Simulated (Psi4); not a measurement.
# UCAM-B3LYP/def2-TZVPD (core potential, sweep point 3) run of SnH2F (SMILES [F][SnH2])

What is the vertical ionisation energy of SnH2F at UCAM-B3LYP/def2-TZVPD (core potential, sweep point 3)? 

Program for the calculation: Psi4 1.11.

4 further runs of the same task are left out: 4 set aside as unsound or not needed.

## 1. The system as given

SnH2F has 4 atoms, charge 0, and is taken as a doublet. As SMILES, `[F][SnH2]`. The shape is that of a PBE0-D4/def2-TZVP optimisation.

Bond lengths: F1–Sn2 1.932 Å, Sn2–H3 1.726 Å, Sn2–H4 1.726 Å. Angles: F1–Sn2–H3 103.3°, F1–Sn2–H4 103.3°, H3–Sn2–H4 113.3°.

## 2. A single-point energy at UCAM-B3LYP/def2-TZVPD (core potential, sweep point 3)

The input, fh2sn.in:

```
memory 1.6 GB

molecule mol {
  0 2
  F     -1.552600    -0.190000     0.640700
  Sn     0.028300    -0.242200    -0.468300
  H      1.184100    -1.054400     0.524100
  H      0.395700     1.426200    -0.716700
  symmetry c1
}

set reference uks
set puream true
set scf_type pk
set dft_radial_points 35
set dft_spherical_points 110
set maxiter 150

E, wfn = energy("cam-b3lyp/def2-TZVPD", return_wfn=True)
```

The run is started by

```
$ psi4 -i fh2sn.in -o fh2sn.out -n 1
```

fh2sn.out:

```text
[...]
    !!!  WARNING: ECP capability is in beta. Please check occupations closely.  !!!
[...]
  Running in c1 symmetry.
[...]
  Nuclear repulsion =   71.224961374238049
[...]
  Multiplicity = 2
[...]
  Nalpha       = 17
  Nbeta        = 16
[...]
    Number of basis functions: 114
[...]
   @UKS iter   1:  -315.14900515403394   -1.40411e+00   6.24547e-03 ADIIS/DIIS
[...]
   @UKS iter   9:  -315.33628937075883   -7.24332e-08   6.20720e-07 DIIS
[...]
   @S^2 Observed:                7.533764896E-01
[...]
    Orbital Energies [Eh]
    ---------------------
    Alpha Occupied:
       1A    -24.703336     2A     -5.200848     3A     -3.545361
       4A     -3.542805     5A     -3.539386     6A     -1.218671
       7A     -1.123217     8A     -1.123032     9A     -1.119439
      10A     -1.118417    11A     -1.103335    12A     -0.603990
      13A     -0.471012    14A     -0.465863    15A     -0.455931
      16A     -0.403790    17A     -0.293525
    Alpha Virtual:
      18A     -0.005091    19A      0.020429    20A      0.045871
      21A      0.054012    22A      0.084734    23A      0.090449
      24A      0.093104    25A      0.096205    26A      0.106755
[...]
  @UKS Final Energy:  -315.33628937075883
   => Energetics <=
    Nuclear Repulsion Energy =             71.2249613742380490
    One-Electron Energy =                -659.1366281866770578
    Two-Electron Energy =                 293.8776163814138158
    DFT Exchange-Correlation Energy =     -21.3022389397337086
    Empirical Dispersion Energy =           0.0000000000000000
    VV10 Nonlocal Energy =                  0.0000000000000000
    Total Energy =                       -315.3362893707588341
[...]
 Multipole Moments:
 ------------------------------------------------------------------------------------
     Multipole            Electronic (a.u.)      Nuclear  (a.u.)        Total (a.u.)
 ------------------------------------------------------------------------------------
 L = 1.  Multiply by 2.5417464519 to convert [e a0] to [Debye]
 Dipole X            :         12.2412728          -11.3966557            0.8446171
 Dipole Y            :         -1.7698166            1.6850364           -0.0847801
 Dipole Z            :        -11.3179020           10.6115281           -0.7063739
 Magnitude           :                                                    1.1043233
[...]
```

Wall time 7.2 s (1 thread of AMD EPYC 9R45 (Zen 5), shared host); peak memory 0.73 GiB.

## 3. The singlet cation

The input, fh2sn.inp:

```
memory 1600 MB

molecule geom {
  1 1
  F     -1.552600    -0.190000     0.640700
  Sn     0.028300    -0.242200    -0.468300
  H      1.184100    -1.054400     0.524100
  H      0.395700     1.426200    -0.716700
  units angstrom
  symmetry c1
}

set basis def2-TZVPD
set puream true
set scf_type pk
set dft_radial_points 35
set dft_spherical_points 110

energy("cam-b3lyp")
```

The run is started by

```
$ psi4 -n 1 fh2sn.inp fh2sn.out
```

fh2sn.out:

```text
[...]
    !!!  WARNING: ECP capability is in beta. Please check occupations closely.  !!!
[...]
  Running in c1 symmetry.
[...]
  Nuclear repulsion =   71.224961374238049
[...]
  Multiplicity = 1
[...]
  Nalpha       = 16
  Nbeta        = 16
[...]
    Number of basis functions: 114
[...]
   @RKS iter   1:  -314.86684550317744   -1.12195e+00   5.56323e-03 ADIIS/DIIS
[...]
   @RKS iter   9:  -314.99839210432287   -3.13456e-08   2.98399e-07 DIIS
[...]
    Orbital Energies [Eh]
    ---------------------
    Doubly Occupied:
       1A    -24.948260     2A     -5.495269     3A     -3.845412
       4A     -3.834115     5A     -3.830818     6A     -1.468133
       7A     -1.418918     8A     -1.417298     9A     -1.413276
      10A     -1.406378    11A     -1.377053    12A     -0.849225
      13A     -0.699800    14A     -0.699367    15A     -0.685805
      16A     -0.640452
[...]
  @RKS Final Energy:  -314.99839210432287
   => Energetics <=
    Nuclear Repulsion Energy =             71.2249613742380490
    One-Electron Energy =                -650.1896467252918228
    Two-Electron Energy =                 285.0859516875270288
    DFT Exchange-Correlation Energy =     -21.1196584407961474
    Empirical Dispersion Energy =           0.0000000000000000
    VV10 Nonlocal Energy =                  0.0000000000000000
    Total Energy =                       -314.9983921043228747
[...]
 Multipole Moments:
 ------------------------------------------------------------------------------------
     Multipole            Electronic (a.u.)      Nuclear  (a.u.)        Total (a.u.)
 ------------------------------------------------------------------------------------
 L = 1.  Multiply by 2.5417464519 to convert [e a0] to [Debye]
 Dipole X            :         12.6150257          -11.3966557            1.2183700
 Dipole Y            :         -1.8514819            1.6850364           -0.1664455
 Dipole Z            :        -11.7185865           10.6115281           -1.1070584
 Magnitude           :                                                    1.6546021
[...]
```

Run time: 5.7 s. Hardware: 1 thread of AMD EPYC 9R45 (Zen 5), shared host; peak memory 0.73 GiB.

## 4. What came out

Level: UCAM-B3LYP/def2-TZVPD (core potential, sweep point 3).

| quantity | value |
| --- | --- |
| doublet SnH2F: total energy | -315.33629 Eh |
| doublet SnH2F: dipole moment | 2.81 D |
| doublet SnH2F: HOMO energy (highest over α and β) | -7.99 eV |
| doublet SnH2F: LUMO energy (lowest over α and β) | -2.79 eV |
| doublet SnH2F: ⟨S²⟩ | 0.753 |
| singlet cation: total energy | -314.99839 Eh |
| singlet cation: HOMO energy | -17.43 eV |
| singlet cation: LUMO energy | -10.39 eV |
| singlet cation: HOMO–LUMO gap | 7.03 eV |
| vertical ionisation energy (to the singlet cation) | 9.195 eV |

What this shows: Removing an electron at fixed nuclei costs 9.19 eV (212 kcal/mol). Only the singlet of the ionised species was computed; a triplet could lie lower.
